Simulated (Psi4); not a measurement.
**r2SCAN/def2-SVP (core potential) run of WCl6 (SMILES Cl[W](Cl)(Cl)(Cl)(Cl)Cl)**

What is the vertical ionisation energy of WCl6 at r2SCAN/def2-SVP (core potential)? 

The calculation is run with Psi4 1.11.

3 further runs of the same task are left out: 3 that didn't finish.

### 1 The molecule

The species is WCl6 (7 atoms), meant as a singlet with charge 0. SMILES: `Cl[W](Cl)(Cl)(Cl)(Cl)Cl`. The coordinates come from a PBE0-D4/def2-TZVP relaxation.

Bond lengths: Cl1–W2 2.287 Å, W2–Cl3 2.287 Å, W2–Cl4 2.287 Å, W2–Cl5 2.287 Å, W2–Cl6 2.287 Å, W2–Cl7 2.287 Å. Some angles: Cl1–W2–Cl3 90.0°, Cl1–W2–Cl4 90.0°, Cl1–W2–Cl5 180.0°, Cl1–W2–Cl6 90.0°, Cl1–W2–Cl7 90.0°, Cl3–W2–Cl4 180.0°, Cl3–W2–Cl5 90.0°, Cl3–W2–Cl6 90.0°, Cl3–W2–Cl7 90.0°, Cl4–W2–Cl5 90.0°.

### 2 Energy and gradient at r2SCAN/def2-SVP (core potential)

File cl6w.json:

```json
{
  "schema_name": "qcschema_input",
  "schema_version": 1,
  "molecule": {
    "schema_name": "qcschema_molecule",
    "schema_version": 2,
    "symbols": ["Cl", "W", "Cl", "Cl", "Cl", "Cl", "Cl"],
    "geometry": [-2.48402609, -2.77778402, 2.19019258, 0.0, 0.0, 0.0, 2.1030951, 0.99210622, 3.64363763, -2.10315179, -0.99210622, -3.64359984, 2.48406389, 2.77774623, -2.19023037, -2.8441701, 3.15965987, 0.78142065, 2.84420789, -3.15962208, -0.78143955],
    "molecular_charge": 0,
    "molecular_multiplicity": 1,
    "fix_symmetry": "c1",
    "fix_com": true,
    "fix_orientation": true
  },
  "driver": "gradient",
  "model": {
    "method": "r2scan",
    "basis": "def2-SVP"
  },
  "keywords": {
    "puream": true,
    "e_convergence": 1e-09,
    "d_convergence": 1e-08,
    "scf_type": "pk",
    "dft_radial_points": 99,
    "dft_spherical_points": 590
  }
}
```

Command:

```sh
$ psi4 --qcschema cl6w.json -n 1 --memory 2200MB
```

stdout (excerpt; [...] marks lines left out):

```text
[...]
    !!!  WARNING: ECP capability is in beta. Please check occupations closely.  !!!
[...]
  Running in c1 symmetry.
[...]
  Nuclear repulsion =  997.990865284864071
[...]
  Multiplicity = 1
[...]
  Nalpha       = 58
  Nbeta        = 58
[...]
    Number of basis functions: 140
[...]
   @RKS iter   1: -2826.96717243499597    3.25105e-01   7.20263e-03 ADIIS/DIIS
[...]
   @RKS iter  13: -2827.54905904391808   -7.27596e-12   2.94655e-09 DIIS
[...]
    Orbital Energies [Eh]
    ---------------------
    Doubly Occupied:
       1A   -101.206067     2A   -101.206054     3A   -101.206049
       4A   -101.205974     5A   -101.205973     6A   -101.205966
       7A     -9.406962     8A     -9.406960     9A     -9.406954
      10A     -9.406943    11A     -9.406943    12A     -9.406937
      13A     -7.153277    14A     -7.153273    15A     -7.153260
      16A     -7.153258    17A     -7.153253    18A     -7.153238
      19A     -7.149850    20A     -7.149850    21A     -7.149848
      22A     -7.149848    23A     -7.149845    24A     -7.149843
      25A     -7.149843    26A     -7.149841    27A     -7.149837
      28A     -7.149834    29A     -7.149831    30A     -7.149827
      31A     -3.097997    32A     -1.751191    33A     -1.751190
      34A     -1.751189    35A     -0.838538    36A     -0.811023
[...]
  @RKS Final Energy: -2827.54905904391808
   => Energetics <=
    Nuclear Repulsion Energy =            997.9908652848640713
    One-Electron Energy =               -5914.5335886227112496
    Two-Electron Energy =                2265.9479125529142038
    DFT Exchange-Correlation Energy =    -176.9542482589855297
    Empirical Dispersion Energy =           0.0000000000000000
    VV10 Nonlocal Energy =                  0.0000000000000000
    Total Energy =                      -2827.5490590439180778
[...]
 Multipole Moments:
 ------------------------------------------------------------------------------------
     Multipole            Electronic (a.u.)      Nuclear  (a.u.)        Total (a.u.)
 ------------------------------------------------------------------------------------
 L = 1.  Multiply by 2.5417464519 to convert [e a0] to [Debye]
 Dipole X            :         -0.0003381            0.0003213           -0.0000168
 Dipole Y            :         -0.0000116            0.0000000           -0.0000116
 Dipole Z            :          0.0003307           -0.0003213            0.0000094
 Magnitude           :                                                    0.0000225
[...]
  -Total Gradient:
     Atom            X                  Y                   Z
    ------   -----------------  -----------------  -----------------
       1        0.006051410276     0.006746962259    -0.005372694966
       2       -0.000001731208    -0.000001304453     0.000000739019
       3       -0.005108842820    -0.002436530990    -0.008873885360
       4        0.005108670409     0.002436525963     0.008875087225
       5       -0.006049605458    -0.006745841129     0.005370939087
       6        0.006894183243    -0.007714160469    -0.001905990988
       7       -0.006894043217     0.007714380822     0.001905803956
[...]
```

The result, in JSON:

```text
{
 "driver": "gradient",
 "model": {
  "method": "r2scan",
  "basis": "def2-SVP"
 },
 "success": true,
 "return_result": [0.006051410275850655, 0.006746962259117473, -0.005372694966246608, -1.7312078008168006e-06, -1.3044532161171397e-06, 7.390187286590835e-07, -0.005108842820116463, -0.002436530989906059, -0.008873885360383138, 0.005108670409466595, 0.0024365259627834868, 0.008875087224540612, -0.0060496054580005815, -0.006745841128590585, 0.005370939086777618, 0.0068941832427587, -0.007714160469347059, -0.0019059909875252593, -0.00689404321713083, 0.0077143808222985555, 0.0019058039557251216],
 "properties": {
  "calcinfo_nbasis": 140,
  "calcinfo_nmo": 140,
  "calcinfo_nalpha": 58,
  "calcinfo_nbeta": 58,
  "calcinfo_natom": 7,
  "nuclear_repulsion_energy": 997.9908652848641,
  "return_energy": -2827.549059043918,
  "return_gradient": [0.006051410275850655, 0.006746962259117473, -0.005372694966246608, -1.7312078008168006e-06, -1.3044532161171397e-06, 7.390187286590835e-07, -0.005108842820116463, -0.002436530989906059, -0.008873885360383138, 0.005108670409466595, 0.0024365259627834868, 0.008875087224540612, -0.0060496054580005815, -0.006745841128590585, 0.005370939086777618, 0.0068941832427587, -0.007714160469347059, -0.0019059909875252593, -0.00689404321713083, 0.0077143808222985555, 0.0019058039557251216],
  "scf_one_electron_energy": -5914.533588622711,
  "scf_two_electron_energy": 2265.947912552914,
  "scf_xc_energy": -176.95424825898553,
  "scf_dipole_moment": [-1.6761069186799205e-05, -1.1626581459811547e-05, 9.417554088564373e-06],
  "scf_total_energy": -2827.549059043918,
  "scf_total_gradient": [0.006051410275850655, 0.006746962259117473, -0.005372694966246608, -1.7312078008168006e-06, -1.3044532161171397e-06, 7.390187286590835e-07, -0.005108842820116463, -0.002436530989906059, -0.008873885360383138, 0.005108670409466595, 0.0024365259627834868, 0.008875087224540612, -0.0060496054580005815, -0.006745841128590585, 0.005370939086777618, 0.0068941832427587, -0.007714160469347059, -0.0019059909875252593, -0.00689404321713083, 0.0077143808222985555, 0.0019058039557251216],
  "scf_iterations": 13
 }
}
```

It took 1.8 min on 1 thread of Intel Xeon Platinum 8259CL at 2.50GHz (Skylake/Cascade Lake), shared host; peak memory 1.1 GiB.

### 3 The doublet cation: the energy at U-r2SCAN/def2-SVP (core potential)

File cl6w.in:

```
memory 2200 mb

molecule {
  1 2
  Cl
  W 1 R2
  Cl 2 R3 1 A3
  Cl 2 R4 1 A4 3 D4
  Cl 2 R5 4 A5 1 D5
  Cl 2 R6 4 A6 5 D6
  Cl 2 R7 4 A7 5 D7

  R2 = 2.287332
  R3 = 2.28733
  A3 = 89.99918
  R4 = 2.287328
  A4 = 90.00014
  D4 = -179.99941
  R5 = 2.287341
  A5 = 89.99957
  D5 = 179.99921
  R6 = 2.28733
  A6 = 90.00055
  D6 = 89.99957
  R7 = 2.28733
  A7 = 89.99959
  D7 = -89.9997
  symmetry c1
}

set reference uks
set puream true
set e_convergence 1e-09
set d_convergence 1e-08
set scf_type pk
set dft_radial_points 99
set dft_spherical_points 590
set maxiter 100

E = energy("r2scan/def2-SVP")
print_variables()
```

Command:

```sh
$ psi4 -n 1 cl6w.in cl6w.out
```

cl6w.out (excerpt; [...] marks lines left out):

```text
[...]
    !!!  WARNING: ECP capability is in beta. Please check occupations closely.  !!!
[...]
  Running in c1 symmetry.
[...]
  Nuclear repulsion =  997.990851375990360
[...]
  Multiplicity = 2
[...]
  Nalpha       = 58
  Nbeta        = 57
[...]
    Number of basis functions: 140
[...]
   @UKS iter   1: -2826.58431115214444    7.91277e-01   7.02195e-03 DIIS/ADIIS
[...]
   @UKS iter  28: -2827.15366620506848   -2.27374e-12   6.40499e-09 DIIS
[...]
   @S^2 Observed:                7.592194531E-01
[...]
  @UKS Final Energy: -2827.15366620506848
   => Energetics <=
    Nuclear Repulsion Energy =            997.9908513759903599
    One-Electron Energy =               -5891.9200808059340488
    Two-Electron Energy =                2243.3220546713664589
    DFT Exchange-Correlation Energy =    -176.5464914464907906
    Empirical Dispersion Energy =           0.0000000000000000
    VV10 Nonlocal Energy =                  0.0000000000000000
    Total Energy =                      -2827.1536662050684754
[...]
 Multipole Moments:
 ------------------------------------------------------------------------------------
     Multipole            Electronic (a.u.)      Nuclear  (a.u.)        Total (a.u.)
 ------------------------------------------------------------------------------------
 L = 1.  Multiply by 2.5417464519 to convert [e a0] to [Debye]
 Dipole X            :         -0.0001009            0.0001011            0.0000001
 Dipole Y            :         -0.0000487            0.0000505            0.0000018
 Dipole Z            :         -0.0001457            0.0001392           -0.0000065
 Magnitude           :                                                    0.0000068
[...]
```

Run time: 3.7 min. Hardware: 1 thread of Intel Xeon Platinum 8259CL at 2.50GHz (Skylake/Cascade Lake), shared host; peak memory 1.1 GiB.

### 4 Outcome

Level: r2SCAN/def2-SVP (core potential).

| quantity | value |
| --- | --- |
| singlet WCl6: total energy | -2827.54906 Eh |
| singlet WCl6: dipole moment | 0.00 D |
| singlet WCl6: HOMO energy | -8.29 eV |
| singlet WCl6: LUMO energy | -5.87 eV |
| singlet WCl6: HOMO–LUMO gap | 2.43 eV |
| singlet WCl6: largest force on an atom | 0.542 eV/Å |
| doublet cation: total energy | -2827.15367 Eh |
| doublet cation: HOMO energy (highest over α and β) | -13.29 eV |
| doublet cation: LUMO energy (lowest over α and β) | -13.22 eV |
| doublet cation: ⟨S²⟩ | 0.759 |
| vertical ionisation energy (to the doublet cation) | 10.759 eV |

In words: Removing an electron at fixed nuclei costs 10.76 eV (1038 kJ/mol). The largest force (singlet WCl6) is 0.54 eV/Å: the shape isn't a stationary point for this species at this level. The negative HOMO energy of the first species, 8.29 eV, lies 2.46 eV below that difference.
